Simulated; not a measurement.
**The Pd atom under PBE: a free atom in a box**

A free palladium atom, as needed for binding energies. It is solved at Γ with spin polarisation and no symmetry, from 2 unpaired electrons. The moment is free to change.

Computed with an electronic-structure code (DFT PBE, plane waves (420 eV) with PAW, scalar-relativistic, unless a step says otherwise).

## (1) The system in its box

A box of 14.0 × 14.4 × 14.8 Å, with unequal sides, keeps the periodic images far apart.

As a file:

```
Pd
1.0
    14.00000    0.00000    0.00000
     0.00000   14.40000    0.00000
     0.00000    0.00000   14.80000
Pd
1
Cartesian
  7.0000 7.2000 7.4000
```

## (2) From a moment of 2 μB

The input, input.yaml:

```yaml
crystal:
  lattice:
    - [14.0, 0.0, 0.0]
    - [0.0, 14.4, 0.0]
    - [0.0, 0.0, 14.8]
  atoms:
    - { symbol: Pd, position: [0.5, 0.5, 0.5], spin: 2.0 }
  symmetry: { detect: false, time_reversal: true }
hamiltonian:
  xc: pbe
  pseudopotentials:
    kind: paw
    paw:
      Pd: "pseudopotentials/Pd.paw"
basis:
  ecutwfc: 420
  fft_grid_basis: typed
kpoints:
  mp_grid: { grid: [1, 1, 1], shift: [0, 0, 0] }
magnetization:
  spin_polarized: true
scf:
  occupations: { method: fermi_dirac, width: 0.01 }
```

Command:

```console
dft run input.yaml --threads 4 --pin off --max-ram 8192MiB --backend cpu --events-out ev --progress --plain --runs-dir out
```

Output:

```text
Warning: RAYON_NUM_THREADS=4 ignored (pool sized by the plan → 4); use --threads N
Engine: dft, x86_64-unknown-linux-gnu
Pseudopotentials: kind: paw
Pseudopotential: Pd, paw, valence charge 18, recommended cutoff 420 eV (normal), <dir>
Functional definition: PBE
  parameter kappa = 0.804
  parameter beta = 0.06672455060314922
  exchange = pbe_x(kappa = kappa, mu = beta*pi^2/3)
  correlation = pbe_c(beta = beta)
Crystal: 1 atoms, lattice volume = 2983.680 Å³
Basis set: ecut = 420 eV, 58327 PW (Γ)
Bands: 14, of which v1, the nominal top of the filled ones, is band 9 counted from 1 (8 counted from 0)
Symmetry: 1 space group operations
k-points: 1
Non-local potential: Pd, projectors of the file, l = 0: 2, l = 1: 2, l = 2: 2, l = 3: 1
PAW form: soft (Blöchl's): semilocal exchange-correlation on the pseudo side does not see the compensation charge
PAW one-centre angular grid: Pd, 590 points (default); XC on 64 Gauss nodes
Initial density: superposition of atomic densities (neutral atoms: chi_scale 0, normalization atom)
Starting moments: Σ|m| = 2 μB on 1 of 1 site
Initial wavefunctions: pseudopotential atomic-orbital guess
Functional: x = pbe(κ = 0.804, μ = 0.2195149727645171), c = pbe(β = 0.06672455060314922)
SCF iter   1: F=—  HF=-6968.570037 eV  |F-HF|=—  |Δ(HF+E_count)|=         —  Δρ=8.79e-3 (↑8.79e-3 ↓2.19e-3)  dr2=2.51e0  dr2_m=7.70e-1  M=1.996 μB ∫|m|=1.997 μB  β_m=0.30  ethr=3.10e-3  ⟨swp⟩=7.5  Hψ=196  notcnv=0
preconditioner: auto → Resta (q_TF=auto, 1.164 Å⁻¹)  ε∞=1.4  [insulator: Δε(μ)=0.289 eV  Ē_g=3.429 eV  σ=0.010 eV  W_gap=0.80  n_scr=80 (ndim 8)  ℏωp=2.1 eV  f_vac=0.954  D(μ)=80.07/eV (n_scr^D=520)  ε∞_Penn≈1.4  vacuum switching on, ρ_ref=8.5e-4 e/Å³]
spin=Collinear: Resta preconditioning applied to the charge; magnetization (m = ρ↑ − ρ↓) channel mixes plain (no charge-response kernel on spin).
SCF iter   2: F=—  HF=-6969.145644 eV  |F-HF|=—  |Δ(HF+E_count)|=   5.76e-1  Δρ=1.17e-2 (↑5.04e-3 ↓1.17e-2)  dr2=1.90e0  dr2_m=1.87e0  M=0.000 μB ∫|m|=0.136 μB  β_m=0.30  ethr=3.10e-3  ⟨swp⟩=3.0  Hψ=81  notcnv=0
SCF iter   3: F=—  HF=-6969.020509 eV  |F-HF|=—  |Δ(HF+E_count)|=   1.25e-1  Δρ=7.55e-3 (↑4.20e-3 ↓7.55e-3)  dr2=5.23e-1  dr2_m=9.34e-1  M=0.000 μB ∫|m|=0.112 μB  β_m=0.30  ethr=3.10e-3  ⟨swp⟩=3.0  Hψ=56  notcnv=0
SCF iter   4: F=—  HF=-6969.038036 eV  |F-HF|=—  |Δ(HF+E_count)|=   1.75e-2  Δρ=4.89e-3 (↑3.44e-3 ↓4.89e-3)  dr2=1.15e-1  dr2_m=4.73e-1  M=0.000 μB ∫|m|=0.089 μB  β_m=0.30  ethr=2.91e-3  ⟨swp⟩=2.0  Hψ=41  notcnv=0
SCF iter   5: F=—  HF=-6969.091203 eV  |F-HF|=—  |Δ(HF+E_count)|=   5.32e-2  Δρ=3.55e-3 (↑2.41e-3 ↓3.55e-3)  dr2=7.30e-2  dr2_m=2.42e-1  M=0.000 μB ∫|m|=0.069 μB  β_m=0.30  ethr=6.39e-4  ⟨swp⟩=3.0  Hψ=40  notcnv=0  defer=1
SCF iter   6: F=—  HF=-6969.111700 eV  |F-HF|=—  |Δ(HF+E_count)|=   2.05e-2  Δρ=2.50e-3 (↑1.78e-3 ↓2.50e-3)  dr2=2.86e-2  dr2_m=1.25e-1  M=0.000 μB ∫|m|=0.052 μB  β_m=0.30  ethr=4.05e-4  ⟨swp⟩=2.0  Hψ=36  notcnv=0  defer=1
SCF iter   7: F=—  HF=-6969.122160 eV  |F-HF|=—  |Δ(HF+E_count)|=   1.05e-2  Δρ=1.71e-3 (↑1.36e-3 ↓1.71e-3)  dr2=6.52e-3  dr2_m=6.45e-2  M=0.000 μB ∫|m|=0.039 μB  β_m=0.30  ethr=1.59e-4  ⟨swp⟩=2.5  Hψ=38  notcnv=0  defer=1
Mixer restart at iter 7: flushing history
spin-set hold released at iteration 7 (site moments contracting): the magnetisation degrees of freedom join the quasi-Newton model from the next iteration; the mixer history was flushed
SCF iter   8: F=—  HF=-6969.128929 eV  |F-HF|=—  |Δ(HF+E_count)|=   6.77e-3  Δρ=1.12e-3 (↑1.12e-3 ↓1.09e-3)  dr2=2.34e-4  dr2_m=3.34e-2  M=0.000 μB ∫|m|=0.031 μB  β_m=0.60  ethr=3.62e-5  ⟨swp⟩=3.0  Hψ=54  notcnv=0  defer=1
SCF iter   9: F=—  HF=-6969.141590 eV  |F-HF|=—  |Δ(HF+E_count)|=   1.27e-2  Δρ=5.39e-4 (↑1.78e-4 ↓5.39e-4)  dr2=1.63e-2  dr2_m=9.82e-4  M=0.000 μB ∫|m|=0.008 μB  β_m=0.48  ethr=1.30e-6  ⟨swp⟩=3.0  Hψ=72  notcnv=0  defer=1
SCF iter  10: F=—  HF=-6969.137559 eV  |F-HF|=—  |Δ(HF+E_count)|=   4.03e-3  Δρ=2.46e-5 (↑1.65e-5 ↓2.46e-5)  dr2=3.32e-6  dr2_m=9.98e-6  M=0.000 μB ∫|m|=0.003 μB  β_m=0.72  ethr=1.30e-6  ⟨swp⟩=3.0  Hψ=73  notcnv=0  defer=1
SCF iter  11: F=—  HF=-6969.137576 eV  |F-HF|=—  |Δ(HF+E_count)|=   1.67e-5  Δρ=8.13e-6 (↑8.13e-6 ↓7.54e-6)  dr2=1.29e-7  dr2_m=1.65e-6  M=0.000 μB ∫|m|=0.001 μB  β_m=0.86  ethr=1.85e-8  ⟨swp⟩=2.5  Hψ=52  notcnv=0  defer=1
SCF iter  12: F=—  HF=-6969.137580 eV  |F-HF|=—  |Δ(HF+E_count)|=   3.98e-6  Δρ=9.27e-7 (↑3.76e-7 ↓9.27e-7)  dr2=1.09e-8  dr2_m=1.10e-8  M=0.000 μB ∫|m|=0.000 μB  β_m=0.89  ethr=5.56e-10  ⟨swp⟩=3.0  Hψ=64  notcnv=0
SCF iter  13: F=-6969.137580 eV  HF=-6969.137580 eV  |F-HF|=5.88e-10  |Δ(HF+E_count)|=   1.45e-8  Δρ=4.98e-8 (↑3.24e-8 ↓4.98e-8)  dr2=1.34e-10  dr2_m=1.76e-11  M=0.000 μB ∫|m|=0.000 μB  ethr=6.08e-11  ⟨swp⟩=2.5  Hψ=59  notcnv=0
SCF 1 converged in 13 iterations: F = -6969.137580 eV  dr2 = 1.34e-10
iteration 13: the least curvature of the free energy that was read at this close is 0.045 (0.165 in the run's own bands): near zero (its residual is 0.001), and the free energy falls along no way that was tried (none was if the reading's last walks met no value under 0.05)
WARN: the starting moments were not kept: the SCF closed with an absolute magnetisation of 1.5e-4 μB, where they sum to 2 μB in size (1 site). That is at most 0.1 of that sum. Measured as dr2_m measures the in/out step, that magnetisation stands 3.4e-9 eV from none, at or under the dr2_threshold of 1.0e-7 eV: it is no larger than a step whose dr2_m would equal this threshold. The system may hold no moment; this SCF shows only that its start led to no more than that. To try another start: raise the starting moments (crystal.atoms[].spin, magnetization.per_species, magnetization.initial_magnetization, or on a non-collinear deck that types none of these the spinor_matrix: blocks that start its atoms; where the total moment is fixed, keep their sum and leave initial_magnetization as it is; typed ones take the place of any that the run laid by itself, positive ones on a crystal's lanthanoids without a Hubbard term where scf.initial_density.shell_occupations: [] is typed) or, if the notice of its spin-set hold's release reads "site moments contracting" or "site moments show no strong build", lengthen the hold (scf.mixing.spin_hold: { on: { confirm: 4 } }). Each may lead to a state that holds a moment. A second SCF, from the converged charge density, with the starting moments and any scf.initial_density.shell_occupations laid on it anew, would have followed, and was not run: the deck does not ask for one (magnetization.retry_lost_moments is false, the default). To let it run, set magnetization.retry_lost_moments: true and run the deck again, where that key's refused combinations let it; where memory then withholds it, that run's warning says so.
SCF converged after 13 iterations
Magnetization: 0.0000 μB (9.0000 up, 9.0000 down)
Absolute magnetization: 0.0002 μB (∫|ρ↑−ρ↓|, with the PAW one-centre terms)
Spin contamination: 0.0000 ħ² per cell (⟨S²⟩ above its minimum at these occupations)
Per-site moments (μB) at R_I (Å): [(5.60775714251295e-10, 5.775)]
Free energy (F): -6969.137580 eV
Harris-Foulkes:  -6969.137580 eV  (|F-HF|=5.88e-10)
Internal energy: -6969.137580 eV  (E = F + TS)
E sigma→0 (E₀):  -6969.137580 eV
Fermi energy:    -3.557332 eV
--- Per-component energies (eV) ---
  E_band       = -515.899298
  E_kinetic    = 521.874839
  E_local      = -5951.368603  (includes V_loc(G=0)·N_el)
  E_nonlocal   = 223.756497
  E_hartree    = 2616.770490
  E_xc         = -165.262341
  E_vxc        = -206.585623  (∫ρ·V_xc dr)
  E_paw        = -3755.520153  (= ΣΔE_a)
  E_vpaw       = -337.117665  (= ΣTr[D̂ρ^β])
  E_aug_tail   = 0.000209  (compensation charges beyond the density's cutoff)
  E_ewald      = -459.388518
  E_smearing   = -0.000000  (= −TS)
  E_closure    = -0.000000  (closes the sum)
  Σ components = -6969.137580   (vs F -6969.137580, Δ=0.00e0)
--- Band table (eV) ---
  k-point 0 ↑: bands = ["-85.1694", "-51.0442", "-51.0442", "-51.0442", "-3.9296", "-3.9295", "-3.9295", "-3.9295", "-3.9295", "-3.2012", "-0.1751", "-0.1700", "-0.1639", "0.0553"]
  k-point 0 ↓: bands = ["-85.1694", "-51.0442", "-51.0442", "-51.0442", "-3.9296", "-3.9296", "-3.9295", "-3.9295", "-3.9295", "-3.2012", "-0.1751", "-0.1699", "-0.1639", "0.0553"]
```

It took 21 s on 4 threads of Intel Xeon 6975P-C (Granite Rapids), shared host; peak memory 1.6 GiB.

## (3) Summary of results

```
           quantity         value
start 2: end moment       0.00 μB
 gap between levels       0.73 eV
          above fcc  3.71 eV/atom
```

**Reading.** The moment moves from 2 to 0.00 μB. Against fcc, computed apart with the same settings, the atom stands 3.71 eV higher. If this is the atom's lowest state, that is the cohesive energy, without zero-point motion.
